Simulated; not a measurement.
# Ta: one candidate structure, part 3 of 4

Where does Ta go from the start given, trigonal selenium type (P3_121, No. 152)?

DFT r2SCAN, scalar-relativistic, plane waves, PAW. The steps go on from the part before.

**4. Coarse relaxation**

Input file input.yaml:

```yaml
crystal:
  lattice:
    - [2.3071515627, 1.3320345758, 0.9771512116]
    - [-2.3071515627, 1.3320345758, 0.9771512116]
    - [0.0, -2.6640691516, 0.9771512116]
  atoms:
    - { symbol: Ta, position: [0.5, 0.5, 0.5] }
basis:
  ecutwfc: 500
kpoints:
  mp_grid: { grid: [9, 9, 9] }
hamiltonian:
  xc: r2scan
scf:
  occupations: { method: gaussian, width: 0.1 }
  lower_state_search: "off"
output:
  forces: true
  stress: true
  eigenvalues: true
relax:
  adjacent_minimum: "off"
  f_tol: 0.04
  max_steps: 70
  cell: { stress_tol: 0.4 }
```

Log:

```text
Warning: RAYON_NUM_THREADS=1 ignored (pool sized by the plan → 1); use --threads N
Engine: dft, aarch64-unknown-linux-gnu
Pseudopotentials: kind: paw
Pseudopotential: Ta, paw, valence charge 13, recommended cutoff 500 eV (meta_gga), Ta.paw
Functional definition: r2SCAN
  parameter k0 = 0.174
  parameter k1 = 0.065
  parameter a1 = 4.9479
  exchange = r2scan_x(k0 = k0, k1 = k1, a1 = a1)
  correlation = r2scan_c
Crystal: 1 atoms, lattice volume = 18.018 Å³
Basis set: ecut = 500 eV, 447 PW (Γ), exchange–correlation on 96×96×96 points (64 copies of the dense FFT grid, shifted against one another)
Bands: 11, of which v1, the nominal top of the filled ones, is band 7 counted from 1 (6 counted from 0)
Symmetry: 12 space group operations
Space group: R-3m (ITA 166), of the structure as read, at distance tolerance 2.6e-5 Å
k-points: 85 of 729
Non-local potential: Ta, projectors of the file, l = 0: 3, l = 1: 2, l = 2: 2, l = 3: 1
PAW form: soft (Blöchl's): semilocal exchange-correlation on the pseudo side does not see the compensation charge
PAW frozen core: Ta, regenerated for the run's functional (the file was generated under x = pbe(κ = 0.804, μ = 0.2195149727645171), c = pbe(β = 0.06672455060314922))
PAW one-centre angular grid: Ta, 590 points (default); XC on 160 Gauss nodes
Initial density: superposition of atomic densities (neutral atoms: chi_scale 0, normalization atom), corrected by the library's trained network
Initial wavefunctions: pseudopotential atomic-orbital guess
Functional: x = r2scan, c = r2scan; τ floored in thin density (d = 2e-4 eV/Å³)
SCF iter   1: F=-9944.305784 eV  HF=-9944.287495 eV  |F-HF|=1.83e-2  |Δ(HF+E_count)|=         —  Δρ=6.60e-3  dr2=2.06e-3  dr2_τ=1.59e-2  ethr=1.77e-3  ⟨swp⟩=5.5  Hψ=5590  notcnv=0
preconditioner: auto → none  [metal: Δε(μ)=0.041 eV  Ē_g=8.755 eV  σ=0.100 eV  W_gap=0.22  n_scr=0 (ndim 8)  ℏωp=19.6 eV  f_vac=0.000  D(μ)=1.42/eV (n_scr^D=12)]
SCF iter   2: F=-9944.306785 eV  HF=-9944.305957 eV  |F-HF|=8.28e-4  |Δ(HF+E_count)|=   1.85e-2  Δρ=3.90e-3  dr2=8.54e-4  dr2_τ=2.48e-4  ethr=1.59e-5  ⟨swp⟩=2.1  Hψ=2269  notcnv=0  defer=13
SCF iter   3: F=-9944.306874 eV  HF=-9944.306883 eV  |F-HF|=9.04e-6  |Δ(HF+E_count)|=   9.26e-4  Δρ=5.13e-4  dr2=4.32e-5  dr2_τ=1.67e-5  ethr=6.57e-6  ⟨swp⟩=2.0  Hψ=1342  notcnv=0  defer=13
SCF iter   4: F=-9944.306884 eV  HF=-9944.306883 eV  |F-HF|=1.30e-6  |Δ(HF+E_count)|=   4.92e-7  Δρ=1.93e-4  dr2=3.06e-6  dr2_τ=1.50e-6  ethr=3.32e-7  ⟨swp⟩=2.8  Hψ=1393  notcnv=0  defer=13
SCF iter   5: F=-9944.306884 eV  HF=-9944.306884 eV  |F-HF|=1.35e-7  |Δ(HF+E_count)|=   1.37e-6  Δρ=7.35e-5  dr2=4.23e-7  dr2_τ=8.54e-8  ethr=2.35e-8  ⟨swp⟩=1.6  Hψ=1024  notcnv=0  defer=13
SCF iter   6: F=-9944.306884 eV  HF=-9944.306884 eV  |F-HF|=1.75e-10  |Δ(HF+E_count)|=   1.78e-7  Δρ=4.71e-6  dr2=1.36e-9  dr2_τ=9.03e-10  ethr=7.69e-10  ⟨swp⟩=6.7  Hψ=4532  notcnv=0
SCF 1 converged in 6 iterations: F = -9944.306884 eV  dr2 = 1.36e-9
relax step   1: F+E_penalty+E_count = -9944.30688421 eV  Δ(F+E_penalty+E_count) = +0.000e0 eV  max|allowed force component| = 0.000e0 eV/Å  Δτ_max = 0.0000 Å  P = +1.051 GPa  Ω = 18.018 Å³  (6 SCF iters, dr2 threshold 1.00e-7 eV, accepted)
Crystal: 1 atoms, lattice volume = 18.376 Å³
Basis set: ecut = 500 eV, 459 PW (Γ), exchange–correlation on 96×96×96 points (64 copies of the dense FFT grid, shifted against one another)
Initial density: handed on by an earlier stage of this run
Initial wavefunctions: those handed on with the density
iter 1 solved again at ethr=5.50e-6 eV; its pass at ethr=3.10e-3 eV (dr2=7.15e-4 eV) is discarded
SCF iter   1: F=-9944.304782 eV  HF=-9944.298180 eV  |F-HF|=6.60e-3  |Δ(HF+E_count)|=         —  Δρ=2.16e-3  dr2=6.93e-4  dr2_τ=5.25e-3  ethr=5.50e-6  ⟨swp⟩=1.8  Hψ=6646  notcnv=0
preconditioner: auto → none  [metal: Δε(μ)=0.016 eV  Ē_g=8.571 eV  σ=0.100 eV  W_gap=0.09  n_scr=0 (ndim 8)  ℏωp=19.4 eV  f_vac=0.000  D(μ)=1.63/eV (n_scr^D=18)]
SCF iter   2: F=-9944.305317 eV  HF=-9944.305271 eV  |F-HF|=4.51e-5  |Δ(HF+E_count)|=   7.09e-3  Δρ=6.64e-4  dr2=2.59e-5  dr2_τ=1.51e-5  ethr=5.33e-6  ⟨swp⟩=2.0  Hψ=1400  notcnv=0
SCF iter   3: F=-9944.305323 eV  HF=-9944.305312 eV  |F-HF|=1.10e-5  |Δ(HF+E_count)|=   4.00e-5  Δρ=3.71e-4  dr2=7.27e-6  dr2_τ=8.36e-7  ethr=1.99e-7  ⟨swp⟩=2.4  Hψ=1364  notcnv=0
SCF iter   4: F=-9944.305324 eV  HF=-9944.305324 eV  |F-HF|=3.19e-8  |Δ(HF+E_count)|=   1.26e-5  Δρ=3.15e-5  dr2=1.08e-7  dr2_τ=3.63e-8  ethr=5.59e-8  ⟨swp⟩=2.4  Hψ=1398  notcnv=0
SCF iter   5: F=-9944.305324 eV  HF=-9944.305324 eV  |F-HF|=1.11e-8  |Δ(HF+E_count)|=   5.25e-8  Δρ=1.05e-5  dr2=9.73e-9  dr2_τ=1.12e-9  ethr=7.69e-10  ⟨swp⟩=5.7  Hψ=4423  notcnv=0
SCF 2 converged in 5 iterations: F = -9944.305324 eV  dr2 = 9.73e-9
relax step   2: F+E_penalty+E_count = -9944.30532421 eV  Δ(F+E_penalty+E_count) = +1.560e-3 eV  max|allowed force component| = 0.000e0 eV/Å  Δτ_max = 0.0000 Å  P = -2.617 GPa  Ω = 18.376 Å³  energy of the carried Pulay correction = -1.332e-4 eV  (5 SCF iters, dr2 threshold 1.00e-7 eV, rejected (line search))
Crystal: 1 atoms, lattice volume = 18.138 Å³
iter 1 solved again at ethr=1.45e-6 eV; its pass at ethr=3.10e-3 eV (dr2=1.89e-4 eV) is discarded
SCF iter   1: F=-9944.307271 eV  HF=-9944.304583 eV  |F-HF|=2.69e-3  |Δ(HF+E_count)|=         —  Δρ=1.03e-3  dr2=1.63e-4  dr2_τ=2.04e-3  ethr=1.45e-6  ⟨swp⟩=2.0  Hψ=6480  notcnv=0
preconditioner: auto → none  [metal: Δε(μ)=0.020 eV  Ē_g=8.693 eV  σ=0.100 eV  W_gap=0.12  n_scr=0 (ndim 8)  ℏωp=19.5 eV  f_vac=0.000  D(μ)=1.62/eV (n_scr^D=18)]
SCF iter   2: F=-9944.307454 eV  HF=-9944.307439 eV  |F-HF|=1.52e-5  |Δ(HF+E_count)|=   2.86e-3  Δρ=2.83e-4  dr2=4.37e-6  dr2_τ=4.64e-6  ethr=1.25e-6  ⟨swp⟩=2.0  Hψ=1488  notcnv=0
SCF iter   3: F=-9944.307455 eV  HF=-9944.307452 eV  |F-HF|=3.12e-6  |Δ(HF+E_count)|=   1.35e-5  Δρ=1.58e-4  dr2=1.25e-6  dr2_τ=2.85e-7  ethr=3.36e-8  ⟨swp⟩=2.9  Hψ=1442  notcnv=0
SCF iter   4: F=-9944.307456 eV  HF=-9944.307456 eV  |F-HF|=6.60e-9  |Δ(HF+E_count)|=   3.40e-6  Δρ=1.06e-5  dr2=1.18e-8  dr2_τ=4.04e-9  ethr=9.58e-9  ⟨swp⟩=2.0  Hψ=1402  notcnv=0
SCF iter   5: F=-9944.307456 eV  HF=-9944.307456 eV  |F-HF|=1.89e-9  |Δ(HF+E_count)|=   7.54e-9  Δρ=4.42e-6  dr2=1.49e-9  dr2_τ=1.38e-10  ethr=4.92e-12  ⟨swp⟩=6.1  Hψ=4405  notcnv=0
SCF iter   6: F=-9944.307456 eV  HF=-9944.307456 eV  |F-HF|=4.55e-11  |Δ(HF+E_count)|=   2.20e-9  Δρ=7.16e-7  dr2=9.50e-11  dr2_τ=1.88e-11  ethr=4.92e-12  ⟨swp⟩=5.0  Hψ=3090  notcnv=0
SCF 3 converged in 6 iterations: F = -9944.307456 eV  dr2 = 9.50e-11
relax step   3: F+E_penalty+E_count = -9944.30745561 eV  Δ(F+E_penalty+E_count) = -5.714e-4 eV  max|allowed force component| = 0.000e0 eV/Å  Δτ_max = 0.0000 Å  P = -0.160 GPa  Ω = 18.138 Å³  energy of the carried Pulay correction = -4.427e-5 eV  (6 SCF iters, accepted)
Initial wavefunctions: pseudopotential atomic-orbital guess (no wavefunctions were taken with the density)
iter 1 solved again at ethr=2.52e-8 eV; its pass at ethr=3.10e-3 eV (dr2=3.27e-6 eV) is discarded
SCF iter   1: F=-9944.307500 eV  HF=-9944.307499 eV  |F-HF|=9.88e-7  |Δ(HF+E_count)|=         —  Δρ=4.58e-5  dr2=1.28e-8  dr2_τ=7.84e-8  ethr=2.52e-8  ⟨swp⟩=3.3  Hψ=8362  notcnv=0
preconditioner: auto → none  [metal: Δε(μ)=0.015 eV  Ē_g=8.691 eV  σ=0.100 eV  W_gap=0.08  n_scr=0 (ndim 8)  ℏωp=19.5 eV  f_vac=0.000  D(μ)=1.61/eV (n_scr^D=18)]
SCF iter   2: F=-9944.307500 eV  HF=-9944.307499 eV  |F-HF|=2.53e-7  |Δ(HF+E_count)|=   7.37e-7  Δρ=2.28e-5  dr2=3.17e-9  dr2_τ=2.96e-8  ethr=9.88e-11  ⟨swp⟩=2.5  Hψ=1462  notcnv=0
SCF iter   3: F=-9944.307500 eV  HF=-9944.307500 eV  |F-HF|=7.28e-11  |Δ(HF+E_count)|=   2.54e-7  Δρ=6.44e-7  dr2=3.64e-11  dr2_τ=1.38e-11  ethr=4.92e-12  ⟨swp⟩=3.3  Hψ=3960  notcnv=0
SCF 4 converged in 3 iterations: F = -9944.307500 eV  dr2 = 3.64e-11
relax step   4: F+E_penalty+E_count = -9944.30749972 eV  Δ(F+E_penalty+E_count) = -4.411e-5 eV  max|allowed force component| = 0.000e0 eV/Å  Δτ_max = 0.0000 Å  P = -0.158 GPa  Ω = 18.138 Å³  stress off target by 3.42e-1 GPa  SCF on the basis re-selected at this cell (its energy is not comparable with the rows above)  (3 SCF iters)
basis re-selected at this cell: Δ(F+E_penalty+E_count) = -4.411e-5 eV, ΔP = +0.001 GPa vs the last step (what re-selecting the basis moved, of the pressure what is left beyond the Pulay correction that the steps carried, after the strain that the cell walked since its last selection, with what the two solves' SCF thresholds leave and, on support functions, any second-order correction that the steps lacked; it is no measure of the basis error at this ecutwfc). This SCF's stress stands 3.42e-1 GPa from its target on what of the cell is left free (relax.cell.stress_tol is 4.00e-1 GPa) and its largest allowed force component is 0.00e0 eV/Å (relax.f_tol is 4.00e-2 eV/Å): within both
SCF converged after 3 iterations
Free energy (F): -9944.307500 eV
Harris-Foulkes:  -9944.307500 eV  (|F-HF|=7.28e-11)
Internal energy: -9944.299462 eV  (E = F + TS)
E sigma→0 (E₀):  -9944.303481 eV
Entropy (-TS):   -0.008037 eV (-8.037 meV/atom)
Fermi energy:    18.369819 eV
--- Per-component energies (eV) ---
  E_band       = -118.552088
  E_kinetic    = 366.815268
  E_local      = -551.745086  (includes V_loc(G=0)·N_el)
  E_nonlocal   = 14.858182
  E_hartree    = 191.363819
  E_xc         = -204.357120
  E_vxc        = -221.961594  (∫ρ·V_xc dr)
  E_paw        = -8422.969724  (= ΣΔE_a)
  E_vpaw       = -120.446409  (= ΣTr[D̂ρ^β])
  E_aug_tail   = 0.000082  (compensation charges beyond the density's cutoff)
  E_vtau       = 11.199795  (kinetic-family band-sum trace: ∫τ·v_τ [+ j·A + Jᵃ·Aᵃ] dr)
  E_ewald      = -1337.508605
  E_core_change = -0.756280  (= ΣΔE_core)
  E_smearing   = -0.008037  (= −TS)
  E_closure    = 0.000000  (closes the sum)
  Σ components = -9944.307500   (vs F -9944.307500, Δ=0.00e0)
--- Forces (eV/Å), atoms counted from 1 ---
  atom   1  Ta     0.00000000     0.00000000     0.00000000
  max |Σ_I F_I| component: 2.10e-30 eV/Å
--- Stress (GPa, compression-positive) ---
       -0.066158      -0.000000       0.000000
       -0.000000      -0.066158      -0.000000
        0.000000      -0.000000      -0.342480
  P = ⅓ Tr σ = -0.1583 GPa (-1.583 kbar)
--- Band table (eV; the first three rows and the last of 85) ---
  k-point 0: bands = ["-50.5964", "-15.9134", "-15.8441", "-15.8441", "10.0707", "18.9671", "18.9671", "19.5505", "22.6608", "22.6608", "33.4088"]
  k-point 1: bands = ["-50.5830", "-16.0403", "-15.9068", "-15.8456", "10.6133", "18.6404", "18.9005", "19.9506", "22.2601", "22.6798", "34.0094"]
  k-point 2: bands = ["-50.5488", "-16.3952", "-16.0170", "-15.8495", "12.0025", "17.9087", "18.3078", "21.4189", "22.1065", "22.8317", "34.1854"]
  k-point 84: bands = ["-50.3865", "-16.7361", "-16.7168", "-16.6161", "14.5903", "14.6417", "23.8351", "24.1729", "25.1203", "26.4168", "28.7434"]
--- Relaxed structure (3 steps of the walk, 2 accepted, 1 SCFs on fresh bases) ---
  F+E_penalty+E_count = -9944.30749972 eV   max|allowed force component| = 0.000e0 eV/Å   (the final SCF, on the basis selected at the relaxed cell)
  cell:  # Å, volume = 18.1375 Å³
    - [2.3171487167334255, 1.3378064353584391, 0.9751677098697903]
    - [-2.3171487167334255, 1.3378064353584391, 0.9751677098697903]
    - [1.665783996773245e-19, -2.6756128707168783, 0.9751677098697903]
  atoms:
    - { symbol: Ta, position: [0.5, 0.5, 0.5] }
```

It took 9.6 s on 1 thread of an Arm CPU, shared host; peak memory 0.34 GiB.

The steps of the relaxation:

| step | energy from step 1 (eV/cell) | largest force component (eV/Å) | pressure (GPa) | volume (Å³) |
| --- | --- | --- | --- | --- |
| 1 | 0.0000 | 0.0000 | 1.05 | 18.02 |
| 2 | 0.0016 | 0.0000 | -2.62 | 18.38 |
| 3 | -0.0006 | 0.0000 | -0.16 | 18.14 |
| 4 | -0.0006 | 0.0000 | -0.16 | 18.14 |

Step 1 is the start. Step 4 repeats the geometry before it on a plane-wave basis chosen anew for that cell, so its energy need not be comparable with the rows above. The walk judges its steps with a correction for the finite basis (Pulay term) that this column leaves out, so accepted steps can climb here and lower ones be refused.

Lengths and angles in the start's conventional setting:

|  | before | after | change |
| --- | --- | --- | --- |
| a (Å) | 4.614 | 4.634 | +0.4 % |
| b (Å) | 4.614 | 4.634 | +0.4 % |
| c (Å) | 2.931 | 2.926 | -0.2 % |
| volume (Å³/atom) | 18.02 | 18.14 | +0.7 % |
| shortest distance (Å) | 2.838 | 2.848 | +0.4 % |
| space group (0.01 Å) | R-3m | R-3m | same |

Forces and stress were held to the start's 12 operations: a distortion of lower symmetry was not tested.

(Continued in part 4 of 4.)
